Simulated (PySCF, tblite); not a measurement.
**C6H11ClGe: geometry, infrared bands and NMR shifts**

What infrared bands and NMR shifts should C6H11ClGe (`CC1=[CH][GeH2][C@@H]1CCCl`) show?

Computed with tblite 0.8.0 and PySCF 2.14.0, with density-fitted response routines of our own, on a single molecule in the gas phase. Atoms are numbered from 0 throughout.

**1. The molecule as given**

19 atoms, charge 0, multiplicity 1; geometry from: force field or distance geometry start.

Bonds of the start (Å): C0–C1 1.54, C1–C2 1.28, C2–Ge3 1.86, Ge3–C4 1.91, C4–C5 1.54, C5–C6 1.49, C6–Cl7 1.76, C4–C1 1.45, C0–H8 1.09, C0–H9 1.12, C0–H10 1.11, C2–H11 1.13, Ge3–H12 1.55, Ge3–H13 1.54, C4–H14 1.12, C5–H15 1.10, C5–H16 1.10, C6–H17 1.12, C6–H18 1.10.

**2. Optimising the geometry with GFN2-xTB**

The job: settings as JSON, then the geometry in Å.

```
{"job": {"kind": "relax", "xc": "GFN2-xTB", "basis": "xTB"}, "charge": 0, "multiplicity": 1}
C     -2.125700    -1.487100     0.042100
C     -1.328000    -0.174100     0.035000
C     -1.700000     1.023600    -0.208600
Ge    -0.084400     1.911800     0.024800
C      0.070200     0.032400     0.349800
C      1.061900    -0.560300    -0.664200
C      2.440000    -0.251800    -0.181100
Cl     2.699400     1.486700    -0.044500
H     -1.562300    -2.245600     0.590500
H     -3.099200    -1.255600     0.548300
H     -2.285600    -1.734800    -1.024300
H     -2.727000     1.407300    -0.493700
H      0.096500     2.767900     1.306900
H      0.670800     2.393400    -1.227500
H      0.363200    -0.265400     1.385400
H      0.838700    -1.636400    -0.730600
H      0.893400    -0.015700    -1.610700
H      2.599400    -0.740500     0.818500
H      3.168900    -0.646400    -0.908500
```

Launch:

```
$ OMP_NUM_THREADS=1 python probes_run.py task.json out
```

The driver reads the jobs from task.json and runs them one after another.

Log:

```text
step      E/eV     max force
  0    -675.68827    7.205
  1    -676.08603    4.618
  2    -676.33505    1.125
  3    -676.43259    1.285
  4    -676.54953    1.466
  5    -676.60982    0.638
  6    -676.63772    0.370
  7    -676.66774    0.655
  8    -676.69597    0.876
  9    -676.71930    0.649
 10    -676.73285    0.196
 11    -676.74037    0.171
 12    -676.74662    0.334
 13    -676.75359    0.341
 14    -676.76002    0.197
 15    -676.76510    0.139
 16    -676.76901    0.141
 17    -676.77224    0.175
 18    -676.77508    0.140
 19    -676.77777    0.103
 20    -676.78028    0.118
 21    -676.78234    0.123
 22    -676.78393    0.093
 23    -676.78539    0.094
 24    -676.78704    0.112
 25    -676.78878    0.108
 26    -676.79028    0.098
 27    -676.79145    0.093
 28    -676.79253    0.086
 29    -676.79362    0.094
 30    -676.79451    0.072
 31    -676.79510    0.046
 32    -676.79554    0.064
 33    -676.79597    0.073
 34    -676.79638    0.060
 35    -676.79677    0.044
 36    -676.79720    0.063
 37    -676.79777    0.096
 38    -676.79850    0.104
 39    -676.79928    0.071
 40    -676.80002    0.082
 41    -676.80077    0.085
 42    -676.80167    0.099
 43    -676.80261    0.099
 44    -676.80343    0.079
 45    -676.80404    0.080
 46    -676.80459    0.063
 47    -676.80520    0.082
 48    -676.80583    0.065
 49    -676.80643    0.068
 50    -676.80705    0.072
 51    -676.80770    0.067
 52    -676.80832    0.062
 53    -676.80880    0.048
 54    -676.80922    0.052
 55    -676.80973    0.073
 56    -676.81044    0.091
 57    -676.81116    0.080
 58    -676.81171    0.076
 59    -676.81227    0.049
 60    -676.81279    0.063
 61    -676.81340    0.079
 62    -676.81448    0.075
 63    -676.81541    0.078
 64    -676.81612    0.069
 65    -676.81664    0.061
 66    -676.81709    0.068
 67    -676.81749    0.055
 68    -676.81785    0.037
 69    -676.81808    0.037
 70    -676.81827    0.035
 71    -676.81857    0.046
 72    -676.81899    0.061
 73    -676.81946    0.058
 74    -676.81988    0.040
 75    -676.82019    0.038
 76    -676.82046    0.045
 77    -676.82073    0.060
 78    -676.82103    0.044
 79    -676.82144    0.039
 80    -676.82165    0.039
 81    -676.82190    0.031
 82    -676.82204    0.027
 83    -676.82215    0.022
 84    -676.82226    0.027
 85    -676.82237    0.027
 86    -676.82247    0.025
 87    -676.82256    0.020
 88    -676.82265    0.022
 89    -676.82274    0.024
 90    -676.82283    0.020
 91    -676.82291    0.021
 92    -676.82299    0.023
 93    -676.82305    0.017
 94    -676.82311    0.016
 95    -676.82317    0.020
 96    -676.82324    0.030
 97    -676.82333    0.030
 98    -676.82342    0.021
 99    -676.82352    0.022
100    -676.82362    0.022
101    -676.82373    0.027
102    -676.82383    0.028
103    -676.82391    0.024
104    -676.82399    0.023
105    -676.82409    0.040
106    -676.82425    0.045
107    -676.82448    0.045
108    -676.82463    0.032
109    -676.82469    0.013
110    -676.82472    0.012
111    -676.82474    0.013
112    -676.82475    0.012
113    -676.82477    0.010
114    -676.82478    0.011
115    -676.82479    0.009
```

Relaxation path: (not every step is listed)

| step | energy from step 0 (eV) | largest force (eV/Å) |
| --- | --- | --- |
| 0 | 0.0000 | 7.2046 |
| 1 | -0.3978 | 4.6180 |
| 2 | -0.6468 | 1.1253 |
| 3 | -0.7443 | 1.2849 |
| 4 | -0.8613 | 1.4662 |
| 5 | -0.9216 | 0.6383 |
| 6 | -0.9494 | 0.3704 |
| 7 | -0.9795 | 0.6551 |
| 8 | -1.0077 | 0.8760 |
| 18 | -1.0868 | 0.1403 |
| 28 | -1.1043 | 0.0859 |
| 38 | -1.1102 | 0.1041 |
| 48 | -1.1176 | 0.0650 |
| 58 | -1.1234 | 0.0762 |
| 68 | -1.1296 | 0.0372 |
| 78 | -1.1328 | 0.0443 |
| 88 | -1.1344 | 0.0225 |
| 98 | -1.1352 | 0.0207 |
| 108 | -1.1364 | 0.0319 |
| 110 | -1.1364 | 0.0119 |
| 111 | -1.1365 | 0.0127 |
| 112 | -1.1365 | 0.0124 |
| 113 | -1.1365 | 0.0101 |
| 114 | -1.1365 | 0.0108 |
| 115 | -1.1365 | 0.0091 |

Close pairs (by a distance rule), those that changed most:

| bond | before (Å) | after (Å) | change (Å) |
| --- | --- | --- | --- |
| Ge3–C4 | 1.914 | 2.019 | +0.105 |
| C2–Ge3 | 1.858 | 1.962 | +0.103 |
| C1–C4 | 1.448 | 1.514 | +0.066 |
| C1–C2 | 1.278 | 1.338 | +0.060 |
| C2–H11 | 1.133 | 1.079 | -0.054 |
| C0–C1 | 1.536 | 1.489 | -0.048 |
| Ge3–H12 | 1.552 | 1.513 | -0.040 |
| C6–H17 | 1.124 | 1.090 | -0.034 |

The end geometry stands in the next job.

**3. Infrared spectrum with GFN2-xTB**

The job: settings as JSON, then the geometry in Å.

```
{"job": {"kind": "ir", "xc": "GFN2-xTB", "basis": "xTB"}, "charge": 0, "multiplicity": 1}
C     -2.054659    -1.405439    -0.033439
C     -1.368678    -0.086916     0.050212
C     -1.883025     1.142741    -0.064647
Ge    -0.149835     2.041081     0.126495
C      0.111312     0.050831     0.338970
C      1.060211    -0.641975    -0.624979
C      2.508072    -0.383936    -0.244827
Cl     2.833983     1.363916    -0.152140
H     -1.854880    -1.992410     0.863510
H     -3.129447    -1.276107    -0.139727
H     -1.684515    -1.970076    -0.889997
H     -2.922372     1.374229    -0.235918
H      0.132863     2.972381     1.284321
H      0.347486     2.706061    -1.133834
H      0.333540    -0.289126     1.355968
H      0.905460    -1.725852    -0.612496
H      0.874700    -0.282224    -1.640567
H      2.732031    -0.791474     0.741291
H      3.197949    -0.796456    -0.980494
```

Log:

```text
mode    cm-1     km/mol
  1      62.3      1.58
  2      94.1      4.90
  3     110.3      0.44
  4     143.2      0.58
  5     164.1      0.66
  6     197.2      1.37
  7     242.0      1.54
  8     315.1      0.93
  9     376.2     18.95
 10     393.0     31.92
 11     467.0     24.03
 12     517.9     16.55
 13     533.8     35.21
 14     584.5     76.27
 15     622.9     98.08
 16     673.7      7.50
 17     698.6     17.71
 18     791.8     19.17
 19     814.5    274.10
 20     843.8     10.45
 21     915.9      8.19
 22     968.3      4.51
 23     996.8      7.68
 24    1011.9      2.69
 25    1032.8      3.08
 26    1076.1      3.14
 27    1099.8      6.39
 28    1117.1      4.02
 29    1150.9      1.30
 30    1187.4      4.47
 31    1258.0      3.03
 32    1264.6     16.30
 33    1276.8     10.56
 34    1336.6      2.23
 35    1394.6      4.55
 36    1439.4      2.14
 37    1472.0      6.23
 38    1478.1      3.69
 39    1479.6      3.80
 40    1644.5     34.00
 41    1864.0    325.96
 42    1947.8    509.39
 43    2901.6     50.94
 44    2932.7     39.06
 45    2960.3     13.47
 46    2980.4     12.13
 47    2985.0      8.42
 48    2988.9     31.42
 49    3002.4     28.32
 50    3034.7     26.89
 51    3065.3     88.95
```

The strongest bands and the atoms that carry them (share of the mass-weighted mode):

| cm⁻¹ | km/mol | atoms |
| --- | --- | --- |
| 584 | 76.3 | C4 37 %, H12 16 % |
| 623 | 98.1 | H13 91 % |
| 814 | 274.1 | H13 49 %, H12 44 % |
| 1864 | 326.0 | H12 65 %, H13 34 % |
| 1948 | 509.4 | H13 65 %, H12 34 % |
| 2902 | 50.9 | H14 93 % |
| 2933 | 39.1 | H15 88 % |
| 3065 | 89.0 | H11 92 % |

**4. NMR shieldings: PBE0/pcSseg-1**

Same as in step 3 but for these lines:

```diff
@@ -1,2 +1,2 @@
-{"job": {"kind": "ir", "xc": "GFN2-xTB", "basis": "xTB"}, "charge": 0, "multiplicity": 1}
+{"job": {"kind": "nmr", "xc": "PBE0", "basis": "pcSseg-1"}, "charge": 0, "multiplicity": 1}
 C     -2.054659    -1.405439    -0.033439
```

With the program's defaults for keys left out, this is: GIAO PBE0/pcSseg-1 NMR shielding, non-relativistic, gas phase.

Log:

```text
coarse grid: 72008 points
cycle   1  E = -2771.3560022806  dE =  2.725e-01  |g| = 9.372e-01  |ddm| = 4.126e+00
cycle   2  E = -2771.3125754408  dE =  4.343e-02  |g| = 9.898e-01  |ddm| = 1.295e+00
cycle   3  E = -2771.4430834859  dE = -1.305e-01  |g| = 1.168e-01  |ddm| = 8.622e-01
cycle   4  E = -2771.4460651671  dE = -2.982e-03  |g| = 4.624e-02  |ddm| = 1.766e-01
cycle   5  E = -2771.4465860180  dE = -5.209e-04  |g| = 9.598e-03  |ddm| = 5.539e-02
cycle   6  E = -2771.4466043529  dE = -1.833e-05  |g| = 4.187e-03  |ddm| = 1.348e-02
cycle   7  E = -2771.4466084806  dE = -4.128e-06  |g| = 1.272e-03  |ddm| = 4.999e-03
final grid: 151128 points
cycle   8  E = -2771.4466304535  dE =  6.099e-07  |g| = 2.092e-03  |ddm| = 4.295e-03
cycle   9  E = -2771.4466278541  dE =  2.599e-06  |g| = 3.825e-03  |ddm| = 5.848e-03
cycle  10  E = -2771.4466315442  dE = -3.690e-06  |g| = 2.519e-04  |ddm| = 3.741e-03
cycle  11  E = -2771.4466315588  dE = -1.460e-08  |g| = 3.337e-05  |ddm| = 3.021e-04
cycle  12  E = -2771.4466315590  dE = -1.987e-10  |g| = 5.168e-06  |ddm| = 3.708e-05
converged SCF energy = -2771.4466315590

GIAO shielding tensors (ppm)
atom      isotropic    diamagn.    paramagn.     s11        s22        s33       span
  0 C      163.976     245.025     -81.049    147.464    156.689    187.775     40.312
  1 C       16.074     262.254    -246.180   -101.979     15.979    134.221    236.200
  2 C       45.150     255.435    -210.285    -47.799     54.621    128.628    176.428
  3 Ge    1464.553    2755.417   -1290.865   1383.893   1449.237   1560.528    176.636
  4 C      137.797     248.505    -110.708    121.186    130.479    161.727     40.541
  5 C      150.836     246.900     -96.064    145.189    152.494    154.827      9.638
  6 C      131.462     245.459    -113.997     93.847    138.512    162.026     68.179
  7 Cl     875.884    1146.942    -271.058    760.580    851.206   1015.867    255.287
  8 H       29.940      28.900       1.040     25.978     28.437     35.404      9.426
  9 H       29.616      28.109       1.506     25.596     28.075     35.175      9.578
 10 H       29.662      29.178       0.484     25.204     29.363     34.421      9.217
 11 H       25.624      33.334      -7.710     24.369     25.135     27.369      3.000
 12 H       26.592      28.988      -2.396     20.537     21.729     37.510     16.973
 13 H       26.601      29.226      -2.625     20.074     23.836     35.891     15.818
 14 H       29.489      33.097      -3.608     26.944     29.094     32.429      5.485
 15 H       29.538      31.359      -1.821     24.194     28.919     35.501     11.307
 16 H       29.971      31.133      -1.163     27.245     28.455     34.212      6.967
 17 H       28.060      28.878      -0.818     22.234     27.019     34.926     12.692
 18 H       27.680      27.744      -0.064     20.914     27.007     35.120     14.205
```

Wall time 77 s (1 thread of Arm Neoverse N1, shared host); peak memory 1.1 GiB.

Shifts follow as δ = σ(reference) − σ, with reference shieldings (ppm) from runs at the same level and on the same kind of geometry: 1H TMS 31.72, 13C TMS 186.9, 73Ge GeMe4 1331, 35Cl HCl 950. The references are single molecules in the gas phase. Atoms listed in one row are averaged.

| atoms | environment | σ (ppm) | δ (ppm) |
| --- | --- | --- | --- |
| C1 | fully substituted alkene carbon | 16.1 | 170.9 |
| C2 | alkene CH | 45.1 | 141.8 |
| C6 | sp3 CH2 bonded to Cl | 131.5 | 55.5 |
| C4 | allylic sp3 CH bonded to Ge | 137.8 | 49.1 |
| C5 | sp3 CH2 | 150.8 | 36.1 |
| C0 | allylic methyl carbon | 164.0 | 22.9 |
| H11 | hydrogen on an alkene CH | 25.62 | 6.09 |
| H12 | hydrogen on a germanium bonded to 2 C, in a 4-membered ring | 26.59 | 5.12 |
| H13 | hydrogen on a germanium bonded to 2 C, in a 4-membered ring | 26.60 | 5.12 |
| H18 | hydrogen on an sp3 CH2 bonded to Cl | 27.68 | 4.04 |
| H17 | hydrogen on an sp3 CH2 bonded to Cl | 28.06 | 3.66 |
| H14 | hydrogen on an allylic sp3 CH bonded to Ge | 29.49 | 2.23 |
| H15 | hydrogen on an sp3 CH2 | 29.54 | 2.18 |
| H8, H9, H10 | hydrogen on an allylic methyl carbon | 29.74 | 1.98 |
| H16 | hydrogen on an sp3 CH2 | 29.97 | 1.75 |
| Ge3 | germanium bonded to 2 C, 2 H, in a 4-membered ring | 1465 | -134 |
| Cl7 | chlorine bonded to C | 876 | 74 |

The run also stored atomic charges by several schemes (e):

| atoms | Mulliken | IAO | Hirshfeld | ESP fit |
| --- | --- | --- | --- | --- |
| C0 | -0.12 | -0.43 | -0.12 | -0.45 |
| C1 | -0.21 | 0.03 | 0.01 | 0.30 |
| C2 | -0.32 | -0.42 | -0.16 | -0.58 |
| Ge3 | 0.52 | 0.60 | 0.29 | 0.43 |
| C4 | -0.50 | -0.34 | -0.11 | -0.34 |
| C5 | -0.16 | -0.26 | -0.08 | 0.15 |
| C6 | -0.16 | -0.23 | -0.03 | -0.39 |
| Cl7 | -0.16 | -0.09 | -0.02 | -0.14 |

Mayer bond orders: C0–C1 1.05, C1–C2 1.76, C2–Ge3 0.91, Ge3–C4 0.88, C4–C5 0.97, C5–C6 1.04, C6–Cl7 0.96, C4–C1 0.95.

Ring of atoms C1, C2, Ge3, C4: NICS(0) 0.6, NICS(1) -2.5, NICS(1)zz 3.7 ppm (means of both faces).

**5. Results**

| quantity | value |
| --- | --- |
| strongest single infrared mode (GFN2-xTB) | 1948 cm⁻¹, 509 km/mol |
| zero-point energy (GFN2-xTB) | 91.4 kcal/mol |
| 13C shifts against TMS (PBE0/pcSseg-1) | 170.9, 141.8, 55.5, 49.1, 36.1, 22.9 ppm |
| 1H shifts against TMS (PBE0/pcSseg-1, means over atoms taken as alike) | 6.09, 5.12, 5.12, 4.04, 3.66, 2.23, 2.18, 1.98, 1.75 ppm |
| 73Ge shifts against GeMe4 (PBE0/pcSseg-1) | -134 ppm |
| 35Cl shifts against HCl (PBE0/pcSseg-1) | 74 ppm |

What this shows: The optimisation took 115 steps and gained 1.137 eV; among the close pairs (by a distance rule), Ge3–C4 changed most, from 1.914 to 2.019 Å. No mode is imaginary among the 51: a minimum at this level. The strongest single mode, at 1948 cm⁻¹, moves mainly H13 and H12. Unscaled tight-binding wavenumbers are off by several per cent, some by more. Its intensities can rank the bands wrongly. The most deshielded hydrogen is H11 (hydrogen on an alkene CH), at 6.09 ppm: attached to an sp2 carbon and in the plane of the double bond. At PBE0/pcSseg-1: Shielding is most anisotropic at Cl7 (span 255 ppm, paramagnetic term -271 ppm). Spin-orbit coupling is left out, which matters for shieldings and couplings at and beside the heavy atoms.
